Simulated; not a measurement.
# 3 C2H6 + 3 CH3Cl in a periodic box: molecular dynamics, part 2 of 3

The plan is to see how the packed molecules move, order and perhaps react. The start is relaxed first. Runs: 300 steps of 0.5 fs under a Langevin thermostat at 300 K; 200 steps of 0.5 fs under a Nosé-Hoover thermostat at 300 K. The molecules were packed at random to 0.661 g/cm³.

DFT PBE, plane waves, PAW, scalar-relativistic, no spin polarisation. Earlier steps stand in the parts before.

### Step 4. Run 1

300 steps of 0.5 fs under a Langevin thermostat at 300 K, from the relaxed start.

Contents of input.yaml:

```yaml
accuracy: low
crystal:
  lattice:
    - [8.46793, 0.0, 0.0]
    - [0.0, 8.46793, 0.0]
    - [0.0, 0.0, 8.46793]
  atoms:
    - { symbol: C, position: [0.29897575, 0.08427294, 0.70537265] }
    - { symbol: C, position: [0.29354286, 0.21070803, 0.57704921] }
    - { symbol: H, position: [0.29500054, 0.13665618, 0.82393698] }
    - { symbol: H, position: [0.19754315, 0.00372319, 0.69691198] }
    - { symbol: H, position: [0.40595364, 0.0114379, 0.69789939] }
    - { symbol: H, position: [0.30102959, 0.15930276, 0.45809717] }
    - { symbol: H, position: [0.18321853, 0.27852619, 0.58302343] }
    - { symbol: H, position: [0.3909841, 0.2953656, 0.58888365] }
    - { symbol: C, position: [0.77803763, 0.20515097, 0.19498035] }
    - { symbol: C, position: [0.86332735, 0.15211813, 0.34431856] }
    - { symbol: H, position: [0.64906299, 0.19841235, 0.20723701] }
    - { symbol: H, position: [0.80698611, 0.32858269, 0.16709576] }
    - { symbol: H, position: [0.81189109, 0.13300532, 0.09234926] }
    - { symbol: H, position: [0.99192982, 0.16049711, 0.33028009] }
    - { symbol: H, position: [0.83092958, 0.22439563, 0.44716366] }
    - { symbol: H, position: [0.83609912, 0.02913196, 0.37532455] }
    - { symbol: C, position: [0.03703235, 0.56383377, 0.96061825] }
    - { symbol: C, position: [-0.04139751, 0.70092689, 0.87367331] }
    - { symbol: H, position: [0.11523883, 0.60697065, 1.05465996] }
    - { symbol: H, position: [-0.05057614, 0.48510272, 1.0151349] }
    - { symbol: H, position: [0.10936014, 0.49163441, 0.88061099] }
    - { symbol: H, position: [-0.11870077, 0.65924545, 0.77810403] }
    - { symbol: H, position: [-0.11425858, 0.77345049, 0.95274119] }
    - { symbol: H, position: [0.04736443, 0.77961033, 0.82113159] }
    - { symbol: C, position: [0.18972251, 0.66550327, 0.48915429] }
    - { symbol: Cl, position: [0.3556828, 0.64526516, 0.61899671] }
    - { symbol: H, position: [0.15231063, 0.78920982, 0.49004755] }
    - { symbol: H, position: [0.22552653, 0.63025078, 0.37019944] }
    - { symbol: H, position: [0.09457399, 0.58957937, 0.53220967] }
    - { symbol: C, position: [0.69709591, 0.25715078, 0.78895131] }
    - { symbol: Cl, position: [0.8605871, 0.12432179, 0.76613292] }
    - { symbol: H, position: [0.71797788, 0.32822878, 0.89462305] }
    - { symbol: H, position: [0.6885116, 0.3329744, 0.68486397] }
    - { symbol: H, position: [0.58984085, 0.18663536, 0.80322333] }
    - { symbol: C, position: [0.48316516, 0.86313569, 0.26253816] }
    - { symbol: Cl, position: [0.38610123, 0.89301354, 0.07709196] }
    - { symbol: H, position: [0.59703572, 0.92469599, 0.25966542] }
    - { symbol: H, position: [0.40866391, 0.91151292, 0.35678248] }
    - { symbol: H, position: [0.50038528, 0.73630094, 0.2797215] }
basis:
  ecutwfc: 420.0
kpoints:
  mp_grid: { grid: [1, 1, 1] }
hamiltonian:
  xc: pbe
scf:
  occupations: { method: fermi_dirac, width: 0.02 }
  lower_state_search: "off"
md:
  timestep: 0.5
  n_steps: 300
  ensemble: nvt_langevin
  temperature: 300.0
  initial_velocities: maxwell_boltzmann
  seed: 533588
  friction: 0.02
```

Run with:

```sh
> dft run input.yaml --threads 1 --pin off --max-ram 3072MiB --backend cpu --events-out ev --progress --plain --runs-dir out
```

Log, shortened:

```text
Warning: md: disabling space-group detection — thermal motion breaks the input geometry's symmetry, so no spatial operation reduces the k-mesh or symmetrises the density; time reversal is kept, so that k and −k are solved as one point where they differ and the mesh holds both, and exact [...]
Warning: RAYON_NUM_THREADS=1 ignored (pool sized by the plan → 1); use --threads N
[...]
Pseudopotentials: kind: paw
Pseudopotential: C, paw, valence charge 4, recommended cutoff 420 eV (normal), C.paw
Pseudopotential: H, paw, valence charge 1, recommended cutoff 420 eV (normal), H.paw
[...]
Bands: 81, of which v1, the nominal top of the filled ones, is band 42 counted from 1 (41 counted from 0)
Symmetry: 1 space group operations
k-points: 1
[...]
SCF iter   1: F=—  HF=-5934.538468 eV  |F-HF|=—  |Δ(HF+E_count)|=         —  Δρ=3.27e-3  dr2=1.91e-1  ethr=1.77e-3  ⟨swp⟩=6.0  Hψ=379  notcnv=0  defer=15
[...]
md step     0: t =     0.00 fs  T =   292.3 K  F+E_penalty+E_count = -5934.47944195 eV  E_kin = 1.473564 eV  (8 SCF iters)
[...]
md step     5: t =     2.50 fs  T =   198.0 K  F+E_penalty+E_count = -5934.04983574 eV  E_kin = 0.998343 eV  (5 SCF iters)
md step     6: t =     3.00 fs  T =   187.0 K  F+E_penalty+E_count = -5933.97091383 eV  E_kin = 0.942675 eV  (5 SCF iters)
```

### Step 5. More of the same log: dynamics from the start

Output, continued, shortened:

```text
md step     7: t =     3.50 fs  T =   179.3 K  F+E_penalty+E_count = -5933.91840986 eV  E_kin = 0.903802 eV  (5 SCF iters)
[...]
md step    24: t =    12.00 fs  T =   235.0 K  F+E_penalty+E_count = -5933.89014048 eV  E_kin = 1.184531 eV  (5 SCF iters)
[...]
md step    41: t =    20.50 fs  T =   266.5 K  F+E_penalty+E_count = -5933.83000030 eV  E_kin = 1.343457 eV  (5 SCF iters)
[...]
  atom   3  H     -0.12637214    -0.25363006     0.00784360
  atom   4  H      0.43634611    -0.14191076    -0.56406974
  atom   5  H      0.23233056    -0.06900753     0.23455145
  atom   6  H     -0.52187051     0.09110388     0.09285712
  atom   7  H     -0.07682154     1.72548031    -0.06291441
  atom   8  H     -0.74696086     0.11534249     1.29164894
[...]
--- MD trajectory: 300 steps, t = 0.0 → 150.0 fs ---
  final state: T = 328.9 K   F+E_penalty+E_count = -5933.45422459 eV   E_kin = 1.658095 eV
```

Wall time 10 min (1 thread of Arm Neoverse V2, shared host); peak memory 0.59 GiB.

### Step 6. What the atoms did

One step in 16; energies are changes from step 0; msd is the mean square displacement from the start, the centre of mass held:

```csv
time (fs),T (K),potential energy change (meV/atom),msd H (Å²),msd C (Å²),msd Cl (Å²)
0.0,292,0.0,0.000,0.000,0.000
8.0,138,22.7,0.013,0.004,0.001
16.0,275,14.4,0.030,0.011,0.003
24.0,209,21.1,0.077,0.018,0.005
32.0,229,22.6,0.103,0.030,0.010
40.0,277,21.1,0.122,0.047,0.015
48.0,206,27.6,0.185,0.059,0.020
56.0,253,20.9,0.246,0.070,0.024
64.0,259,26.2,0.284,0.088,0.031
72.0,273,25.6,0.369,0.102,0.039
80.0,258,23.5,0.489,0.105,0.044
88.0,231,26.8,0.582,0.114,0.047
96.0,285,22.3,0.686,0.119,0.046
104.0,225,28.8,0.770,0.127,0.042
112.0,257,25.2,0.804,0.138,0.038
120.0,250,23.8,0.789,0.147,0.036
128.0,244,26.2,0.793,0.153,0.038
136.0,299,22.9,0.819,0.173,0.038
144.0,330,25.2,0.874,0.204,0.034
150.0,329,26.3,0.914,0.234,0.035
```

time (fs), T (K) and a bar:
```
      0.0        292 ########################
      6.5        156 
     13.0        235 ##############
     19.5        248 ################
     26.0        185 #####
     32.5        244 ###############
     39.0        289 #######################
     45.5        247 ################
     52.0        266 ###################
     58.5        235 ##############
     65.0        223 ############
     71.5        269 ####################
     78.5        247 ################
     85.0        251 ################
     91.5        269 ####################
     98.0        255 #################
    104.5        227 ############
    111.0        261 ##################
    117.5        289 #######################
    124.0        248 ################
    130.5        237 ##############
    137.0        301 #########################
    143.5        327 ##############################
    150.0        329 ##############################
```

Pair distribution over the second half of the run:

```csv
r (Å),g H–H,g C–H,g C–C
0.68,0.00,0.00,0.00
0.84,0.00,0.00,0.00
1.00,0.00,11.45,0.00
1.16,0.00,16.52,0.00
1.32,0.00,0.00,0.00
1.48,0.00,0.00,6.94
1.64,1.46,0.00,3.72
1.80,5.39,0.00,0.00
1.96,0.58,0.08,0.00
2.12,0.39,2.57,0.00
2.28,0.40,1.98,0.00
2.44,1.25,0.08,0.00
2.60,1.82,0.19,0.00
2.76,0.92,0.26,0.00
2.92,0.65,0.64,0.00
3.08,1.13,0.74,0.00
3.24,0.77,0.38,0.00
3.40,0.61,0.68,0.41
3.56,0.73,0.89,0.90
3.72,0.78,1.16,0.69
3.88,0.91,0.82,2.44
4.04,1.05,0.85,1.23
```

First peaks of g(r) (not always the tallest), and, where a minimum follows, the mean number of second-named atoms round a first-named one up to the next minimum:

```csv
pair,peak (Å),height,minimum (Å),neighbours
H–H,1.80,5.4,2.04,2.1
C–H,1.08,25.2,1.32,3.0
C–C,1.56,8.4,1.80,0.7
```

Maxima of the velocity power spectrum (cm⁻¹, relative height; resolution about 440 cm⁻¹): 1110 (66), 3000 (45).

### Step 7. Frames from the trajectory

Positions (Å) and forces (eV/Å):

```xyz
39
Lattice="8.468 0.000 0.000 0.000 8.468 0.000 0.000 0.000 8.468" Properties=species:S:1:pos:R:3:forces:R:3 pbc="T T T" time_fs=75.0 T=276 dE=0.9382
C     2.800    0.634    5.920    2.062   -0.096   -0.512
C     2.612    1.696    4.795    0.103    0.247    0.697
H     3.332    1.053    6.821   -0.710   -0.160   -0.633
H     1.853    0.196    6.245   -0.018   -0.046   -0.008
H     3.532   -0.188    5.581   -1.255    0.729    0.316
H     1.790    1.430    4.139   -0.466   -0.120   -0.134
H     2.378    2.684    5.260    0.121   -0.381   -0.387
H     3.467    1.836    4.097   -0.014   -0.052    0.613
C     6.419    1.886    1.891   -0.471    1.413    0.815
C     7.629    1.569    2.806    0.170    0.119   -1.153
H     5.451    1.798    2.400    0.010   -0.146    0.377
H     6.459    2.984    1.669    0.017   -0.622   -0.291
H     6.248    1.326    0.960    0.813   -0.071    0.054
H     8.540    1.900    2.226   -0.468   -0.619    0.706
H     7.634    2.099    3.777   -0.279    0.127   -0.386
H     7.666    0.505    3.069    0.283   -0.077   -0.185
C     0.123    5.019    8.183    1.803   -0.478   -0.574
C    -0.310    6.133    7.225    0.123   -0.781   -1.263
H     1.084    5.311    8.724   -1.213   -0.006   -0.148
H    -0.654    4.696    8.886    0.083    0.057    0.003
H     0.504    4.124    7.604   -0.694    0.518    0.398
H    -1.085    5.809    6.460    0.366    0.235    1.002
H    -0.641    7.018    7.739   -0.441    0.421    0.300
H     0.535    6.454    6.580   -0.058   -0.129    0.384
C     1.608    5.378    4.019    1.816    0.364   -0.524
Cl    2.941    5.496    5.261   -0.385   -0.400   -0.239
H     1.513    6.402    3.673   -0.243    0.106   -0.354
H     1.933    4.690    3.219   -0.031    0.294    0.216
H     0.713    5.034    4.454   -1.130   -0.465    0.840
C     5.981    2.060    6.392    0.839    0.452    0.252
Cl    7.321    0.862    6.487   -0.205    0.000   -0.024
H     5.740    2.337    7.434    0.064    0.204   -0.515
H     6.368    2.881    5.767   -0.169    0.107    0.467
H     5.128    1.644    5.893   -0.423   -0.530   -0.196
C     4.050    7.799    2.093   -2.009   -0.963    1.582
Cl    3.048    7.700    0.596    0.357    0.673   -0.074
H     5.111    7.946    1.947    0.200   -0.078   -0.417
H     3.632    8.540    2.853    0.416   -0.561   -1.224
H     3.763    6.790    2.490    1.036    0.714    0.218
39
Lattice="8.468 0.000 0.000 0.000 8.468 0.000 0.000 0.000 8.468" Properties=species:S:1:pos:R:3:forces:R:3 pbc="T T T" time_fs=150.0 T=329 dE=1.0252
C     2.753    0.769    6.060   -0.096   -0.012   -0.007
C     2.748    1.615    4.786    0.902   -1.487   -1.032
H     3.704    0.901    6.597   -0.126   -0.254    0.008
H     1.939    1.078    6.765    0.436   -0.142   -0.564
H     2.590   -0.292    5.817    0.232   -0.069    0.235
H     1.969    1.306    4.087   -0.522    0.091    0.093
H     2.591    2.606    5.102   -0.077    1.726   -0.063
H     3.672    1.550    4.101   -0.747    0.115    1.292
C     6.413    1.633    1.875    0.468   -1.332    0.012
C     7.840    1.773    2.486   -2.118    0.802   -0.296
H     5.549    1.549    2.571    0.631   -0.004   -0.118
H     6.168    2.384    1.149    0.013    1.079   -0.248
H     6.452    0.742    1.217   -0.329   -0.103    0.413
H     8.521    1.822    1.667    0.910   -0.074   -0.544
H     7.893    2.690    3.049    0.228    0.743    0.321
H     8.069    0.996    3.177    0.263   -0.992    0.436
C    -0.252    4.950    8.116   -0.475   -0.210   -1.516
C    -0.642    6.068    7.130   -0.416   -0.869   -0.360
H     0.088    5.400    8.992    0.802    0.705    1.892
H    -1.176    4.398    8.369    0.521   -0.344   -0.097
H     0.586    4.329    7.712   -0.759    0.029    0.239
H    -1.103    5.506    6.247    0.330    1.236    0.636
H    -1.383    6.766    7.613    0.487   -0.567   -0.679
H     0.258    6.635    6.815   -0.458   -0.124   -0.059
C     1.903    5.286    4.131   -0.380   -1.548   -1.530
Cl    3.152    5.283    5.301    1.400   -0.199    1.530
H     1.858    6.292    3.795   -0.628    0.928   -0.605
H     2.187    4.593    3.289   -0.250    0.640    0.543
H     0.972    4.911    4.554   -0.235    0.202    0.113
C     6.402    2.213    6.166    0.074    1.704   -0.076
Cl    7.375    0.832    6.568    0.359   -0.662   -0.014
H     5.782    2.478    7.028   -0.026    0.021   -0.104
H     7.056    3.065    5.900    0.013   -0.175    0.454
H     5.798    2.111    5.278   -0.456   -0.723   -0.301
C     4.228    7.385    2.213   -0.381   -0.957   -0.494
Cl    3.279    7.586    0.721   -0.277    0.678   -0.420
H     5.258    7.256    1.891    0.194   -0.316    0.279
H     4.145    8.177    2.929   -0.233    0.865    0.163
H     3.725    6.510    2.614    0.726   -0.398    0.468
```

On run 1: Against a set 300 K the second half averages 267 K with a spread of 31 K (in equilibrium 39 atoms would scatter by about 39 K, over a far longer run). Over the second half H atoms stand 0.9 Å (root mean square) from where they began, and the farthest move is 1.8 Å.

(Part 2 of 3 ends here.)
